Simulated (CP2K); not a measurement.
# GFN1-xTB run of CH4BGaO2 (SMILES [OH][Ga]1[BH]O[CH2]1), part 2 of 2

CP2K 2026.2.

## Step 3: The distorted shape, same level

molecule.xyz reads:

```xyz
9

O     -0.055121     2.681203    -0.211146
Ga     0.212329     0.929608    -0.309165
B      1.289252    -0.835090    -0.721446
O      0.463793    -1.481251    -0.094736
C     -0.724194    -0.760197     0.528317
H     -1.013938     2.800306     0.298236
H      2.215934    -1.397984    -1.364439
H     -0.717529    -0.936409     1.568540
H     -1.683184    -1.038416     0.121958
```

gas.inp reads:

```
&FORCE_EVAL
    METHOD Quickstep
    &DFT
        # Quickstep
        &QS
            METHOD XTB
            EPS_DEFAULT 1.0E-10
            &XTB
                GFN_TYPE 1
                CHECK_ATOMIC_CHARGES F
            &END
        &END
        # cluster boundary conditions
        &POISSON
            PERIODIC NONE
            POISSON_SOLVER ANALYTIC
        &END
        # self-consistent field
        &SCF
            SCF_GUESS ATOMIC
            EPS_SCF 1.0E-07
            MAX_SCF 50
            &OT
                MINIMIZER CG
                PRECONDITIONER FULL_ALL
            &END
            &OUTER_SCF
                EPS_SCF 1.0E-07
                MAX_SCF 5
            &END
        &END
        # extra output
        &PRINT
            &MOMENTS
                PERIODIC F
                REFERENCE COM
                MAX_MOMENT 1
            &END
            &MO_CUBES
                NLUMO 1
                NHOMO -1
                WRITE_CUBE F
            &END
            &HIRSHFELD OFF
            &END
        &END
    &END
    &SUBSYS
        # vacuum box
        &CELL
            ABC 19.9 20.3 18.9
            PERIODIC NONE
        &END
        &TOPOLOGY
            COORD_FILE_NAME molecule.xyz
            COORD_FILE_FORMAT XYZ
            &CENTER_COORDINATES
            &END
        &END
    &END
    &PRINT
        &FORCES ON
        &END
    &END
&END

&GLOBAL
    PROJECT_NAME gas
    RUN_TYPE ENERGY_FORCE
    PRINT_LEVEL MEDIUM
&END
```

On the command line:

```bash
$ OMP_NUM_THREADS=1 cp2k.psmp -i gas.inp > gas.out 2>&1
```

Log:

```text
CP2K| version string:                                       CP2K version 2026.2
 CP2K| Input file name                                                   gas.inp

 GLOBAL| Basis set file name                                           BASIS_SET
 GLOBAL| Potential file name                                           POTENTIAL
 GLOBAL| Coordinate file name                                       molecule.xyz
 GLOBAL| Method name                                                        CP2K
 GLOBAL| Project name                                                        gas
 GLOBAL| Run type                                                   ENERGY_FORCE
 GLOBAL| FFT library                                                       FFTW3
 GLOBAL| Diagonalization library                                       ScaLAPACK
 GLOBAL| Global print level                                               MEDIUM
 GLOBAL| Total number of message passing processes                             1
 GLOBAL| Number of threads for this process                                    1
 GLOBAL| CPU model name                                                  UNKNOWN

 CELL| Volume [angstrom^3]:                                          7635.033000
 CELL| Vector a [angstrom]:      19.900     0.000     0.000   |a| =    19.900000
 CELL| Vector b [angstrom]:       0.000    20.300     0.000   |b| =    20.300000
 CELL| Vector c [angstrom]:       0.000     0.000    18.900   |c| =    18.900000
 CELL| Angle (b,c), alpha [degree]:                                    90.000000
 CELL| Angle (a,c), beta  [degree]:                                    90.000000
 CELL| Angle (a,b), gamma [degree]:                                    90.000000
 CELL| Numerically orthorhombic:                                             YES
 CELL| Periodicity                                                          NONE

 GENERATE|  Preliminary Number of Bonds generated:                             0
 GENERATE|  Achieved consistency in connectivity generation.

 xTB| Parameter file                                             xTB1_parameters
 xTB| Basis expansion STO-NG                                                   6
 xTB| Basis expansion STO-NG for Hydrogen                                      4
 xTB| Repulsive pair potential accuracy                               0.1000E-09
 xTB| Repulsive enhancement factor                                      0.000000
 xTB| Halogen interaction potential                                            T
 xTB| Halogen interaction potential cutoff radius                         20.000
 xTB| Nonbonded interactions                                                   F
 xTB| vdW potential type:                                              DFTD3(BJ)
 xTB| D3 Dispersion: Parameter                                         dftd3.dat
 xTB| Huckel constants ks kp kd                        1.850     2.250     2.000
 xTB| Huckel constants ksp k2sh                                  2.080     2.850
 xTB| Mataga-Nishimoto exponent                                            2.000
 xTB| Repulsion potential exponent                                         1.500
 xTB| Coordination number scaling kcn(s) kcn(p) kc     0.006    -0.003    -0.005
 xTB| Electronegativity scaling                                           -0.007
 xTB| Halogen potential scaling kxr kx2                          1.300     0.440
 xTB| SCC mixer:                                                       AUTO
 xTB| tblite accuracy:                                                 1.000E+00
 xTB| tblite SCC mixer damping:                                            0.400
 xTB| tblite SCC mixer iterations:                                           250
 xTB| tblite SCC mixer memory:                                               250
 xTB| tblite SCC mixer solver:                                         GVD
 xTB| tblite SCC mixer omega0:                                         1.000E-02
 xTB| tblite SCC mixer min weight:                                     1.000E+00
 xTB| tblite SCC mixer max weight:                                     1.000E+05
 xTB| tblite SCC mixer weight factor:                                  1.000E-02

 vdW POTENTIAL|                                                   Pair Potential
 vdW POTENTIAL|          DFT-D3 (Version 3.1)
 vdW POTENTIAL|          Potential Form: S. Grimme et al, JCP 132: 154104 (2010)
 vdW POTENTIAL|          BJ Damping: S. Grimme et al, JCC 32: 1456 (2011)
 vdW POTENTIAL|          Cutoff Radius [Bohr]:                             15.00
 vdW POTENTIAL|          s6 Scaling Factor:                               1.0000
 vdW POTENTIAL|          a1 Damping Factor:                               0.6300
 vdW POTENTIAL|          s8 Scaling Factor:                               2.4000
 vdW POTENTIAL|          a2 Damping Factor:                               5.0000
 vdW POTENTIAL|          Cutoff for CN calculation:                   0.1000E-05

 ATOMIC KIND INFORMATION

  1. Atomic kind: O                                     Number of atoms:       2

     Orbital Basis Set                                             Oxygen_STO-6G

       Number of orbital shell sets:                                           2
       Number of orbital shells:                                               2
       Number of primitive Cartesian functions:                               12
       Number of Cartesian basis functions:                                    4
       Number of spherical basis functions:                                    4
       Norm type:                                                              2

[... 127 lines left out ...]
 Number of orbital functions:                                                 33
 Number of independent orbital functions:                                     33

 SCF WAVEFUNCTION OPTIMIZATION

  ----------------------------------- OT ---------------------------------------
  Minimizer      : CG                  : conjugate gradient
  Preconditioner : FULL_ALL            : diagonalization, state selective
  Precond_solver : DEFAULT
  Line search    : 2PNT                : 2 energies, one gradient
  stepsize       :    0.15000000                  energy_gap     :    0.08000000
  eps_taylor     :   0.10000E-15                  max_taylor     :             4
  ----------------------------------- OT ---------------------------------------

  Step     Update method      Time    Convergence         Total energy    Change
  ------------------------------------------------------------------------------
     1 OT CG       0.15E+00    0.0     0.12946365       -16.1314176053 -1.61E+01
     - OT LS       0.43E-01    0.0                      -15.3109002680
     2 OT CG       0.43E-01    0.0     0.03727919       -16.3208004017 -1.89E-01
[... 35 lines of this table left out ...]
    20 OT CG       0.98E-01    0.0     0.00000008       -16.3502887025 -4.73E-13

  *** SCF run converged in    20 steps ***

  Core Hamiltonian energy:                                    -16.55742209400252
  Repulsive potential energy:                                   0.12928139090582
  Electronic energy:                                            0.07574074868711
  DFTB3 3rd order energy:                                       0.00440025863469
  Dispersion energy:                                           -0.00228900673181
  Correction for halogen bonding:                               0.00000000000000

  Total energy:                                               -16.35028870250671

  outer SCF iter =    1 RMS gradient =   0.80E-07 energy =        -16.3502887025
  outer SCF loop converged in   1 iterations or   39 steps

 MULLIKEN POPULATION ANALYSIS

  # Atom   Element   Kind        Atomic population                    Net charge
       1     O          1                 6.603241                     -0.603241
       4     O          1                 6.389155                     -0.389155
       2     Ga         2                 2.602590                      0.397410
[... 5 lines of this table left out ...]
       9     H          5                 0.975053                      0.024947
 # Total charge                          26.000000                     -0.000000

 TB_DIPOLE| Dipole type                                             non-periodic
 TB_DIPOLE| Ref. Point [Bohr]      18.67233941      18.89381089      17.26419665
 TB_DIPOLE| Moment [a.u.]          -0.41729146       0.06106891       0.12539157
 TB_DIPOLE| Moment [Debye]         -1.06064901       0.15522167       0.31871356
 TB_DIPOLE| Derivative [a.u.]       0.00000000       0.00000000       0.00000000

 -------------------------------------------------------------------------------
 ----                             MULTIGRID INFO                            ----
 -------------------------------------------------------------------------------
 total grid count     :          4970              cutoff [a.u.]            1.00

 PW_GRID| Information for grid number                                          2
 PW_GRID| Cutoff [a.u.]                                                      1.0
 PW_GRID| spherical cutoff:                                                   NO
 PW_GRID|   Bounds   1             -9       8                Points:          18
 PW_GRID|   Bounds   2             -9       8                Points:          18
 PW_GRID|   Bounds   3             -9       8                Points:          18
 PW_GRID| Volume element (a.u.^3)   8.835         Volume (a.u.^3)     51523.7572
 PW_GRID| Grid span                                                    FULLSPACE

 POISSON| Solver                                                        ANALYTIC
 POISSON| Periodicity                                                       NONE

  Eigenvalues of the occupied subspace spin            1
 ---------------------------------------------
      -0.79307566     -0.72353997     -0.65869045     -0.60699946
      -0.58301780     -0.57332916     -0.56682434     -0.52318234
      -0.49254566     -0.48803612     -0.48481815     -0.41855838
      -0.37515587
 Fermi Energy [eV] :  -10.208511

 ENERGY| Total FORCE_EVAL ( QS ) energy [hartree]            -16.350288702506820

 FORCES| Atomic forces [hartree/bohr]
 FORCES|   Atom     x               y               z               |f|
 FORCES|      1 -7.96226642E-02  3.01325161E-02  4.18806969E-02   9.48774470E-02
 FORCES|      2  2.10342759E-02 -1.29522721E-02 -1.18093152E-02   2.73799569E-02
 FORCES|      3  9.34344908E-02  6.81588857E-02 -7.91706405E-02   1.40155728E-01
[... 6 lines of this table left out ...]
 FORCES| Sum     1.73038667E-16 -5.55111512E-17  1.23165367E-16
 FORCES| Total atomic force                                       2.19530353E-16

 MEMORY| Estimated peak process memory [MiB]                                 154

 -------------------------------------------------------------------------------
 ----                             MULTIGRID INFO                            ----
 -------------------------------------------------------------------------------
 total grid count     :         11211              cutoff [a.u.]            1.00

 -------------------------------------------------------------------------------
 -                                                                             -
 -                                T I M I N G                                  -
 -                                                                             -
 -------------------------------------------------------------------------------
 SUBROUTINE                       CALLS  ASD         SELF TIME        TOTAL TIME
                                MAXIMUM       AVERAGE  MAXIMUM  AVERAGE  MAXIMUM
 CP2K                                 1  1.0    0.003    0.003    0.226    0.226
 qs_forces                            1  2.0    0.000    0.000    0.168    0.168
 qs_energies                          1  3.0    0.000    0.000    0.167    0.167
 scf_env_do_scf                       1  4.0    0.000    0.000    0.158    0.158
 scf_env_do_scf_inner_loop           39  5.0    0.001    0.001    0.154    0.154
 qs_scf_new_mos                      39  6.0    0.000    0.000    0.143    0.143
 qs_scf_loop_do_ot                   39  7.0    0.000    0.000    0.142    0.142
 ot_scf_mini                         39  8.0    0.000    0.000    0.133    0.133
 dbcsr_multiply_generic             603 10.9    0.008    0.008    0.125    0.125
 ot_mini                             39  9.0    0.000    0.000    0.065    0.065
 qs_ot_get_derivative                20 10.0    0.000    0.000    0.054    0.054
 qs_init_subsys                       1  2.0    0.002    0.002    0.053    0.053
 make_m2s                          1206 11.9    0.004    0.004    0.053    0.053
 qs_dispersion_pairpot_init           1  3.0    0.045    0.045    0.045    0.045
 qs_ot_get_p                         40  8.9    0.000    0.000    0.045    0.045
 -------------------------------------------------------------------------------

 -------------------------------------------------------------------------------
```

It took 0.4 s on 1 thread of Arm Neoverse V2, shared host.

## Step 4: Summary of results

The summary covers parts 1 to 2.

Level: GFN1-xTB.

| quantity | value |
| --- | --- |
| first shape: total energy | -16.38407 Eh |
| first shape: dipole moment (from atomic charges alone) | 0.95 D |
| first shape: HOMO energy | -10.30 eV |
| first shape: dispersion energy | -5.98 kJ/mol |
| first shape: largest force on an atom | 1.181 eV/Å |
| distorted shape: total energy | -16.35029 Eh |
| distorted shape: dipole moment (from atomic charges alone) | 1.12 D |
| distorted shape: HOMO energy | -10.21 eV |
| distorted shape: dispersion energy | -6.01 kJ/mol |
| distorted shape: largest force on an atom | 8.308 eV/Å |
| energy change with the atoms displaced | 0.919 eV |

What this shows: With the atoms displaced the energy rises by 0.92 eV (21.2 kcal/mol). The first shape isn't relaxed at this level, so the change isn't measured from a minimum. The largest force (first shape) is 1.18 eV/Å: the shape isn't a stationary point for this species at this level. The dipole (first shape) comes from point charges on the atoms alone, without atomic dipoles, so it is partial. The dipole (distorted shape) comes from point charges on the atoms alone, without atomic dipoles, so it is partial.
